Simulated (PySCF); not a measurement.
# [F2Co(mu-O)2V(SH)Cl]3-: magnetic exchange, part 2 of 2

PySCF 2.14.0. Atoms count from 0.

## Step 5: Magnetic exchange: OPBE/def2-SVP H:def2-SV(P) in methanol, other SCF options

The job: settings as JSON, then the geometry in Å.

```
{"job": {"kind": "bs", "xc": "OPBE", "basis": {"default": "def2-SVP", "H": "def2-SV(P)"}, "grid": 1, "solvent": "methanol", "scf": {"guess": "1e", "max_cycle": 100}}, "charge": -3, "high_spin_multiplicity": 6, "spin_sites": [[[0], 3], [[1], 2]]}
Co    -1.738000    -0.114100     0.178100
V      0.870500    -0.114100     0.178100
O     -0.391200     1.169100     0.178100
O     -0.391200    -1.397300     0.178100
F     -2.790800    -0.114100     1.747800
F     -2.790800    -0.114100    -1.391500
S      2.140500    -0.114100    -1.715400
H      2.961500     0.912700    -1.408600
Cl     2.129400    -0.114100     2.055100
```

With the program's defaults for keys left out, this is: OPBE/def2-SVP H:def2-SV(P) high-spin and broken-symmetry single points, IEF-PCM methanol.

What it wrote:

```text
high-spin state, multiplicity 6
final grid: 51184 points
cycle   1  E = -3218.9864060974  dE = -1.124e+01  |g| = 8.713e+00  |ddm| = 3.527e+01
cycle   2  E = -2894.2950874829  dE =  3.247e+02  |g| = 1.019e+01  |ddm| = 4.137e+01
cycle   3  E = -3477.4701319765  dE = -5.832e+02  |g| = 7.474e+00  |ddm| = 2.654e+01
cycle   4  E = -3500.1676598278  dE = -2.270e+01  |g| = 6.039e+00  |ddm| = 1.948e+01
cycle   5  E = -3472.3690688127  dE =  2.780e+01  |g| = 7.578e+00  |ddm| = 1.798e+01
cycle   6  E = -3526.8524879947  dE = -5.448e+01  |g| = 4.261e+00  |ddm| = 1.546e+01
cycle   7  E = -3522.7941382600  dE =  4.058e+00  |g| = 5.103e+00  |ddm| = 4.301e+00
cycle   8  E = -3529.3691089916  dE = -6.575e+00  |g| = 3.532e+00  |ddm| = 3.785e+00
cycle   9  E = -3516.0246277748  dE =  1.334e+01  |g| = 5.962e+00  |ddm| = 3.722e+00
cycle  10  E = -3511.2985857354  dE =  4.726e+00  |g| = 4.931e+00  |ddm| = 2.047e+01
cycle  11  E = -3528.1033020872  dE = -1.680e+01  |g| = 3.680e+00  |ddm| = 2.038e+01
cycle  12  E = -3526.9658761615  dE =  1.137e+00  |g| = 3.715e+00  |ddm| = 6.443e+00
cycle  13  E = -3529.0601225029  dE = -2.094e+00  |g| = 3.458e+00  |ddm| = 4.346e+00
cycle  14  E = -3529.4483377449  dE = -3.882e-01  |g| = 3.340e+00  |ddm| = 3.695e+00
cycle  15  E = -3529.0137466649  dE =  4.346e-01  |g| = 3.355e+00  |ddm| = 3.642e+00
cycle  16  E = -3529.5736029456  dE = -5.599e-01  |g| = 3.271e+00  |ddm| = 4.433e+00
cycle  17  E = -3527.7826968560  dE =  1.791e+00  |g| = 3.620e+00  |ddm| = 2.843e+00
cycle  18  E = -3532.0065808488  dE = -4.224e+00  |g| = 2.737e+00  |ddm| = 2.504e+00
cycle  19  E = -3504.0037143975  dE =  2.800e+01  |g| = 6.889e+00  |ddm| = 1.942e+01
cycle  20  E = -3518.0679340304  dE = -1.406e+01  |g| = 3.562e+00  |ddm| = 8.545e+00
cycle  21  E = -3528.3024579847  dE = -1.023e+01  |g| = 3.684e+00  |ddm| = 1.546e+01
cycle  22  E = -3527.9618903069  dE =  3.406e-01  |g| = 3.812e+00  |ddm| = 1.107e+00
cycle  23  E = -3528.1817258490  dE = -2.198e-01  |g| = 3.691e+00  |ddm| = 1.552e+00
cycle  24  E = -3528.2349395121  dE = -5.321e-02  |g| = 3.681e+00  |ddm| = 6.347e-01
cycle  25  E = -3528.2225489647  dE =  1.239e-02  |g| = 3.661e+00  |ddm| = 8.990e-01
cycle  26  E = -3527.9736807526  dE =  2.489e-01  |g| = 3.933e+00  |ddm| = 2.619e+00
cycle  27  E = -3525.6867891971  dE =  2.287e+00  |g| = 4.276e+00  |ddm| = 3.071e+00
cycle  28  E = -3527.1650139309  dE = -1.478e+00  |g| = 3.763e+00  |ddm| = 2.203e+00
cycle  29  E = -3436.0540545818  dE =  9.111e+01  |g| = 8.950e+00  |ddm| = 1.793e+01
cycle  30  E = -3516.0836876299  dE = -8.003e+01  |g| = 3.821e+00  |ddm| = 9.025e+00
cycle  31  E = -3521.0293058204  dE = -4.946e+00  |g| = 5.169e+00  |ddm| = 1.620e+01
cycle  32  E = -3525.9374504347  dE = -4.908e+00  |g| = 4.068e+00  |ddm| = 1.637e+00
cycle  33  E = -3526.4430011479  dE = -5.056e-01  |g| = 3.969e+00  |ddm| = 5.960e-01
cycle  34  E = -3526.3266902425  dE =  1.163e-01  |g| = 4.072e+00  |ddm| = 2.192e+00
cycle  35  E = -3525.0234109018  dE =  1.303e+00  |g| = 4.606e+00  |ddm| = 2.702e+00
cycle  36  E = -3527.0139022339  dE = -1.990e+00  |g| = 3.854e+00  |ddm| = 2.013e+00
cycle  37  E = -3527.0844254799  dE = -7.052e-02  |g| = 3.803e+00  |ddm| = 1.428e+00
cycle  38  E = -3527.8722251752  dE = -7.878e-01  |g| = 3.748e+00  |ddm| = 1.629e+00
cycle  39  E = -3441.4097002624  dE =  8.646e+01  |g| = 8.466e+00  |ddm| = 2.164e+01
cycle  40  E = -3521.6783373064  dE = -8.027e+01  |g| = 4.272e+00  |ddm| = 1.306e+01
cycle  41  E = -3528.8741103555  dE = -7.196e+00  |g| = 3.478e+00  |ddm| = 1.465e+01
cycle  42  E = -3528.3963620919  dE =  4.777e-01  |g| = 3.889e+00  |ddm| = 2.572e+00
cycle  43  E = -3530.2948952397  dE = -1.899e+00  |g| = 3.302e+00  |ddm| = 1.903e+00
cycle  44  E = -3529.3160843064  dE =  9.788e-01  |g| = 3.318e+00  |ddm| = 1.683e+00
cycle  45  E = -3530.1167636696  dE = -8.007e-01  |g| = 3.323e+00  |ddm| = 1.747e+00
cycle  46  E = -3530.1570484674  dE = -4.028e-02  |g| = 3.231e+00  |ddm| = 1.411e+00
cycle  47  E = -3529.8642451718  dE =  2.928e-01  |g| = 3.232e+00  |ddm| = 1.461e+00
cycle  48  E = -3533.0729577265  dE = -3.209e+00  |g| = 2.444e+00  |ddm| = 1.932e+00
cycle  49  E = -3509.0152628731  dE =  2.406e+01  |g| = 5.861e+00  |ddm| = 1.315e+01
cycle  50  E = -3534.9006363558  dE = -2.589e+01  |g| = 1.244e+00  |ddm| = 1.006e+01
cycle  51  E = -3533.7809684329  dE =  1.120e+00  |g| = 2.385e+00  |ddm| = 6.807e+00
cycle  52  E = -3534.7075879122  dE = -9.266e-01  |g| = 1.771e+00  |ddm| = 1.154e+00
cycle  53  E = -3535.0528826006  dE = -3.453e-01  |g| = 1.415e+00  |ddm| = 3.897e-01
cycle  54  E = -3535.7108790111  dE = -6.580e-01  |g| = 4.935e-01  |ddm| = 9.920e-01
cycle  55  E = -3535.7917424367  dE = -8.086e-02  |g| = 2.415e-01  |ddm| = 5.369e-01
cycle  56  E = -3535.8072680323  dE = -1.553e-02  |g| = 1.429e-01  |ddm| = 5.754e-01
cycle  57  E = -3535.8129877304  dE = -5.720e-03  |g| = 9.055e-02  |ddm| = 4.178e-01
cycle  58  E = -3535.8133242069  dE = -3.365e-04  |g| = 8.551e-02  |ddm| = 1.352e-01
cycle  59  E = -3535.8166441299  dE = -3.320e-03  |g| = 2.203e-02  |ddm| = 3.124e-01
cycle  60  E = -3535.8169174272  dE = -2.733e-04  |g| = 2.600e-03  |ddm| = 9.455e-02
cycle  61  E = -3535.8169192612  dE = -1.834e-06  |g| = 2.303e-03  |ddm| = 1.707e-02
cycle  62  E = -3535.8169217824  dE = -2.521e-06  |g| = 1.336e-03  |ddm| = 1.258e-02
cycle  63  E = -3535.8169226379  dE = -8.555e-07  |g| = 3.966e-04  |ddm| = 2.172e-03
cycle  64  E = -3535.8169226416  dE = -3.705e-09  |g| = 5.281e-04  |ddm| = 2.110e-03
cycle  65  E = -3535.8169227242  dE = -8.259e-08  |g| = 2.415e-04  |ddm| = 6.330e-04
cycle  66  E = -3535.8169227508  dE = -2.653e-08  |g| = 7.595e-05  |ddm| = 5.488e-04
cycle  67  E = -3535.8169227523  dE = -1.573e-09  |g| = 8.244e-05  |ddm| = 1.842e-04
converged SCF energy = -3535.8169227523

broken-symmetry state, M_S = 0.5, start: spins of the second site flipped
final grid: 51184 points
cycle   1  E = -3535.8159228413  dE = -8.941e-03  |g| = 3.384e-02  |ddm| = 7.702e-01
cycle   2  E = -3535.7900487761  dE =  2.587e-02  |g| = 2.402e-01  |ddm| = 8.567e-01
cycle   3  E = -3535.8155111346  dE = -2.546e-02  |g| = 6.393e-02  |ddm| = 3.142e-01
cycle   4  E = -3535.8164308589  dE = -9.197e-04  |g| = 5.027e-02  |ddm| = 5.534e-01
cycle   5  E = -3535.8170461149  dE = -6.153e-04  |g| = 4.965e-02  |ddm| = 5.448e-01
cycle   6  E = -3535.8176111038  dE = -5.650e-04  |g| = 4.493e-02  |ddm| = 1.593e-01
cycle   7  E = -3535.8176286862  dE = -1.758e-05  |g| = 4.548e-02  |ddm| = 1.811e-02
cycle   8  E = -3535.8174627073  dE =  1.660e-04  |g| = 4.462e-02  |ddm| = 1.289e-01
cycle   9  E = -3535.8174757690  dE = -1.306e-05  |g| = 4.030e-02  |ddm| = 1.601e-01
cycle  10  E = -3535.8173227586  dE =  1.530e-04  |g| = 4.152e-02  |ddm| = 9.203e-02
cycle  11  E = -3535.8167216695  dE =  6.011e-04  |g| = 5.351e-02  |ddm| = 6.717e-02
cycle  12  E = -3535.8166752924  dE =  4.638e-05  |g| = 4.604e-02  |ddm| = 1.682e-01
cycle  13  E = -3535.8178379851  dE = -1.163e-03  |g| = 3.648e-02  |ddm| = 2.988e-01
cycle  14  E = -3535.8177439241  dE =  9.406e-05  |g| = 4.426e-02  |ddm| = 1.205e-01
cycle  15  E = -3535.8154651864  dE =  2.279e-03  |g| = 8.284e-02  |ddm| = 7.581e-02
cycle  16  E = -3535.8172656501  dE = -1.800e-03  |g| = 5.635e-02  |ddm| = 1.580e-01
cycle  17  E = -3535.8169164532  dE =  3.492e-04  |g| = 6.993e-02  |ddm| = 1.831e-01
cycle  18  E = -3535.8169675072  dE = -5.105e-05  |g| = 6.541e-02  |ddm| = 9.530e-02
cycle  19  E = -3535.8168830011  dE =  8.451e-05  |g| = 7.393e-02  |ddm| = 1.570e-01
cycle  20  E = -3535.8182317488  dE = -1.349e-03  |g| = 4.520e-02  |ddm| = 7.426e-02
cycle  21  E = -3535.8181752387  dE =  5.651e-05  |g| = 4.849e-02  |ddm| = 2.419e-02
cycle  22  E = -3535.8184261429  dE = -2.509e-04  |g| = 4.887e-02  |ddm| = 1.271e-01
cycle  23  E = -3535.8194513068  dE = -1.025e-03  |g| = 4.091e-02  |ddm| = 4.198e-01
cycle  24  E = -3535.8180302512  dE =  1.421e-03  |g| = 7.494e-02  |ddm| = 8.460e-01
cycle  25  E = -3535.8194383249  dE = -1.408e-03  |g| = 3.755e-02  |ddm| = 1.036e+00
cycle  26  E = -3535.8186452837  dE =  7.930e-04  |g| = 7.273e-02  |ddm| = 1.267e+00
cycle  27  E = -3535.8198499958  dE = -1.205e-03  |g| = 4.899e-02  |ddm| = 1.064e+00
cycle  28  E = -3535.8213118931  dE = -1.462e-03  |g| = 2.148e-02  |ddm| = 3.847e-01
cycle  29  E = -3535.8215985684  dE = -2.867e-04  |g| = 1.694e-02  |ddm| = 1.818e-01
cycle  30  E = -3535.8215258041  dE =  7.276e-05  |g| = 2.774e-02  |ddm| = 7.448e-02
cycle  31  E = -3535.8218611631  dE = -3.354e-04  |g| = 9.585e-03  |ddm| = 8.330e-02
cycle  32  E = -3535.8217995722  dE =  6.159e-05  |g| = 1.604e-02  |ddm| = 4.057e-02
cycle  33  E = -3535.8218864627  dE = -8.689e-05  |g| = 1.059e-02  |ddm| = 4.493e-02
cycle  34  E = -3535.8219649451  dE = -7.848e-05  |g| = 3.519e-03  |ddm| = 7.138e-02
cycle  35  E = -3535.8219817951  dE = -1.685e-05  |g| = 2.463e-03  |ddm| = 5.521e-02
cycle  36  E = -3535.8219842764  dE = -2.481e-06  |g| = 1.640e-03  |ddm| = 2.029e-02
cycle  37  E = -3535.8219849895  dE = -7.131e-07  |g| = 1.475e-03  |ddm| = 7.173e-03
cycle  38  E = -3535.8219876836  dE = -2.694e-06  |g| = 9.290e-04  |ddm| = 1.884e-02
cycle  39  E = -3535.8219800404  dE =  7.643e-06  |g| = 4.463e-03  |ddm| = 1.857e-02
cycle  40  E = -3535.8219886202  dE = -8.580e-06  |g| = 6.745e-04  |ddm| = 9.042e-03
cycle  41  E = -3535.8219886395  dE = -1.925e-08  |g| = 6.636e-04  |ddm| = 7.417e-03
cycle  42  E = -3535.8219888252  dE = -1.857e-07  |g| = 2.225e-04  |ddm| = 2.708e-03
cycle  43  E = -3535.8219888460  dE = -2.081e-08  |g| = 1.537e-04  |ddm| = 9.323e-04
cycle  44  E = -3535.8219888600  dE = -1.395e-08  |g| = 3.637e-05  |ddm| = 6.053e-04
cycle  45  E = -3535.8219888579  dE =  2.081e-09  |g| = 8.828e-05  |ddm| = 4.151e-04
converged SCF energy = -3535.8219888579

<S^2> high spin = 8.7767, broken symmetry = 2.6533
E(HS) - E(BS) = 1111.88 cm-1
J_noodleman = -185.31 cm-1
J_unprojected = -138.99 cm-1
J_yamaguchi = -181.58 cm-1
```

Wall time 78 s (1 thread of Intel Xeon Platinum 8259CL at 2.50GHz (Skylake/Cascade Lake), shared host).

In short:

```csv
quantity,value
J (Yamaguchi),-182 cm⁻¹
"low less high spin, projected",-4.2 kcal/mol
```

## Step 6: Magnetic exchange: BP86/def2-SVP H:def2-SV(P) in water, other SCF options

The job: settings as JSON, then the geometry in Å.

```
{"job": {"kind": "bs", "xc": "BP86", "basis": {"default": "def2-SVP", "H": "def2-SV(P)"}, "grid": 1, "solvent": "water", "scf": {"guess": "random", "max_cycle": 82}}, "charge": -3, "high_spin_multiplicity": 6, "spin_sites": [[[0], 3], [[1], 2]]}
Co    -1.738000    -0.114100     0.178100
V      0.870500    -0.114100     0.178100
O     -0.391200     1.169100     0.178100
O     -0.391200    -1.397300     0.178100
F     -2.790800    -0.114100     1.747800
F     -2.790800    -0.114100    -1.391500
S      2.140500    -0.114100    -1.715400
H      2.961500     0.912700    -1.408600
Cl     2.129400    -0.114100     2.055100
```

With the program's defaults for keys left out, this is: BP86/def2-SVP H:def2-SV(P) high-spin and broken-symmetry single points, IEF-PCM water.

What it wrote:

```text
high-spin state, multiplicity 6
start from random orthonormal orbitals
final grid: 51184 points
cycle   1  E = -3420.0595916931  dE = -1.538e+03  |g| = 6.195e+00  |ddm| = 5.202e+01
cycle   2  E = -3247.7668976732  dE =  1.723e+02  |g| = 1.720e+01  |ddm| = 3.329e+01
cycle   3  E = -3413.1764227847  dE = -1.654e+02  |g| = 9.059e+00  |ddm| = 1.822e+01
cycle   4  E = -3503.4941154963  dE = -9.032e+01  |g| = 6.265e+00  |ddm| = 1.628e+01
cycle   5  E = -3504.2972337944  dE = -8.031e-01  |g| = 5.545e+00  |ddm| = 1.723e+01
cycle   6  E = -3515.3009047890  dE = -1.100e+01  |g| = 4.388e+00  |ddm| = 1.662e+01
cycle   7  E = -3502.7784333373  dE =  1.252e+01  |g| = 5.620e+00  |ddm| = 1.912e+01
cycle   8  E = -3506.1039691260  dE = -3.326e+00  |g| = 5.640e+00  |ddm| = 4.156e+00
cycle   9  E = -3505.9542700256  dE =  1.497e-01  |g| = 5.668e+00  |ddm| = 4.619e-01
cycle  10  E = -3448.5084722439  dE =  5.745e+01  |g| = 8.683e+00  |ddm| = 1.740e+01
[... 62 cycles left out ...]
cycle  73  E = -3526.6628679812  dE =  2.393e-01  |g| = 4.186e+00  |ddm| = 2.476e+00
cycle  74  E = -3528.0788960536  dE = -1.416e+00  |g| = 3.750e+00  |ddm| = 1.671e+00
cycle  75  E = -3418.3405246096  dE =  1.097e+02  |g| = 9.773e+00  |ddm| = 2.650e+01
cycle  76  E = -3515.3556920493  dE = -9.702e+01  |g| = 4.144e+00  |ddm| = 1.903e+01
cycle  77  E = -3528.6310611432  dE = -1.328e+01  |g| = 3.733e+00  |ddm| = 1.839e+01
cycle  78  E = -3528.1938511245  dE =  4.372e-01  |g| = 3.767e+00  |ddm| = 1.334e+00
cycle  79  E = -3528.3737595302  dE = -1.799e-01  |g| = 3.762e+00  |ddm| = 1.093e+00
cycle  80  E = -3528.2549901904  dE =  1.188e-01  |g| = 3.751e+00  |ddm| = 1.033e+00
cycle  81  E = -3527.0276335516  dE =  1.227e+00  |g| = 4.308e+00  |ddm| = 1.512e+00
cycle  82  E = -3528.5384558508  dE = -1.511e+00  |g| = 3.671e+00  |ddm| = 1.485e+00
SCF not converged, last energy = -3528.5384558508

broken-symmetry state, M_S = 0.5, start: spins of the second site flipped
final grid: 51184 points
cycle   1  E = -3437.2230846331  dE =  9.130e+01  |g| = 9.160e+00  |ddm| = 2.286e+01
cycle   2  E = -3220.1968661618  dE =  2.170e+02  |g| = 9.527e+00  |ddm| = 2.985e+01
cycle   3  E = -3397.8622624505  dE = -1.777e+02  |g| = 8.558e+00  |ddm| = 2.834e+01
cycle   4  E = -3510.9065659475  dE = -1.130e+02  |g| = 4.267e+00  |ddm| = 1.965e+01
cycle   5  E = -3495.5382623117  dE =  1.537e+01  |g| = 6.688e+00  |ddm| = 1.981e+01
cycle   6  E = -3532.6856642674  dE = -3.715e+01  |g| = 2.880e+00  |ddm| = 5.233e+00
cycle   7  E = -3517.7295863974  dE =  1.496e+01  |g| = 5.695e+00  |ddm| = 4.059e+00
cycle   8  E = -3519.4252314556  dE = -1.696e+00  |g| = 4.815e+00  |ddm| = 2.949e+00
cycle   9  E = -3519.4857464523  dE = -6.051e-02  |g| = 4.878e+00  |ddm| = 8.039e-02
cycle  10  E = -3522.9149524997  dE = -3.429e+00  |g| = 4.605e+00  |ddm| = 8.095e-01
[... 62 cycles left out ...]
cycle  73  E = -3529.9622281819  dE =  1.484e+00  |g| = 3.518e+00  |ddm| = 1.797e+00
cycle  74  E = -3530.3825322414  dE = -4.203e-01  |g| = 3.349e+00  |ddm| = 8.264e-01
cycle  75  E = -3519.5826831259  dE =  1.080e+01  |g| = 5.906e+00  |ddm| = 2.755e+00
cycle  76  E = -3493.7832008859  dE =  2.580e+01  |g| = 7.177e+00  |ddm| = 6.841e+00
cycle  77  E = -3513.3731714609  dE = -1.959e+01  |g| = 4.845e+00  |ddm| = 5.684e+00
cycle  78  E = -3529.3385311972  dE = -1.597e+01  |g| = 3.716e+00  |ddm| = 5.273e+00
cycle  79  E = -3531.2183832958  dE = -1.880e+00  |g| = 3.180e+00  |ddm| = 4.529e+00
cycle  80  E = -3530.0225796904  dE =  1.196e+00  |g| = 3.654e+00  |ddm| = 2.286e+00
cycle  81  E = -3530.0073034144  dE =  1.528e-02  |g| = 3.256e+00  |ddm| = 2.422e+00
cycle  82  E = -3531.6780983609  dE = -1.671e+00  |g| = 2.853e+00  |ddm| = 9.330e-01
SCF not converged, last energy = -3531.6780983609

<S^2> high spin = 8.7640, broken symmetry = 0.7517
E(HS) - E(BS) = 689071.88 cm-1
J_noodleman = -114845.31 cm-1
J_unprojected = -86133.99 cm-1
J_yamaguchi = -86002.62 cm-1
```

It took 1.9 min on 1 thread of Intel Xeon Platinum 8259CL at 2.50GHz (Skylake/Cascade Lake), shared host.

Diagnosis: the input is at fault (random start orbitals), so numbers printed on the way are no properties; the log names what stopped the run.

## Step 7: The levels compared

J for H = −2J S1·S2; the gap is low spin less high spin (projected; unprojected where the broken-symmetry state collapsed; or NEVPT2):

```csv
step,level,geometry,J (cm⁻¹),gap (kcal/mol),time
2,B3LYP/def2-SVP H:def2-SV(P) in water,one,61,1.4,80 s
3,"CASSCF and SC-NEVPT2/def2-SVP H:def2-SV(P) (5,5) in water",one,15,0.3,18 s
4,BP86/def2-SVP H:def2-SV(P) in water,one,-178,-4.1,36 s
5,"OPBE/def2-SVP H:def2-SV(P) in methanol, other SCF options",one,-182,-4.2,78 s
```

CASSCF times leave out a start SCF that an earlier step had already made.

## Step 8: Outcome

What follows sums up all 2 parts.

| quantity | value |
| --- | --- |
| J (Yamaguchi) (step 2, B3LYP/def2-SVP H:def2-SV(P) in water) | 61 cm⁻¹ |
| low less high spin, projected (step 2, B3LYP/def2-SVP H:def2-SV(P) in water) | 1.4 kcal/mol |
| J | -182 (OPBE/def2-SVP H:def2-SV(P) in methanol, other SCF options) to 61 cm⁻¹ (B3LYP/def2-SVP H:def2-SV(P) in water) |
| runs | 1 failed, 0 ended on unsound input |

What this shows: The levels with a meaningful J disagree on its sign, from -182 to 61 cm⁻¹.
